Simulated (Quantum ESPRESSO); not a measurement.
**InRh2 in Quantum ESPRESSO: the effect of target pressure**

Crystal: InRh2.

```
In Rh
1.0
     0.00000    2.89070    2.89070
     2.89070    0.00000    2.89070
     2.89070    2.89070    0.00000
In Rh
1 2
Direct
  0.00000 0.00000 0.00000
  0.25000 0.25000 0.25000
  0.75000 0.75000 0.75000
```

The cell was built by a generator and needn't be a form met in nature.

Alike in all runs:

| Item | Value |
| --- | --- |
| Program | Quantum ESPRESSO 7.5 |
| Task | phonons |
| Functional | PBEsol |
| Potentials or basis | PseudoDojo 0.4.1 SR PBEsol standard |
| Cutoff | 1197 eV |
| Density cutoff | 4789 eV |
| k mesh | 7 × 7 × 7 |
| Occupations | cold, width 0.2 eV |
| Spin | no spin polarisation |

Each run relaxes the cell or the atoms first.

```tsv
target pressure	relaxed volume (Å³/atom)	highest phonon frequency (cm⁻¹)
0 GPa	?	?
10 GPa	17.19	260
25 GPa	16.11	291
50 GPa	14.88	332
```

Task: What does the run with target pressure 0 GPa give?

Result: Relaxed volume 18.20 Å³/atom; highest phonon frequency 235 cm⁻¹.

Worked out: A straight line through the other rows of the relaxed volume, of slope -0.0569 Å³/atom per GPa, extrapolates to 17.67 Å³/atom, against the run's 18.20. A straight line through the other rows of the highest phonon frequency, of slope 1.78 cm⁻¹ per GPa, extrapolates to 244 cm⁻¹, against the run's 235.

Caveats: the mesh is thin for the phonons of a metal; the cell is more than 3 GPa from zero pressure, which shifts response properties (some runs).

Time and hardware: 4 timed runs behind this (PBEsol phonon) needed 17 to 24 min of wall time each, on 4 MPI ranks of Arm Neoverse N1. The hosts were shared, so the times are rough.
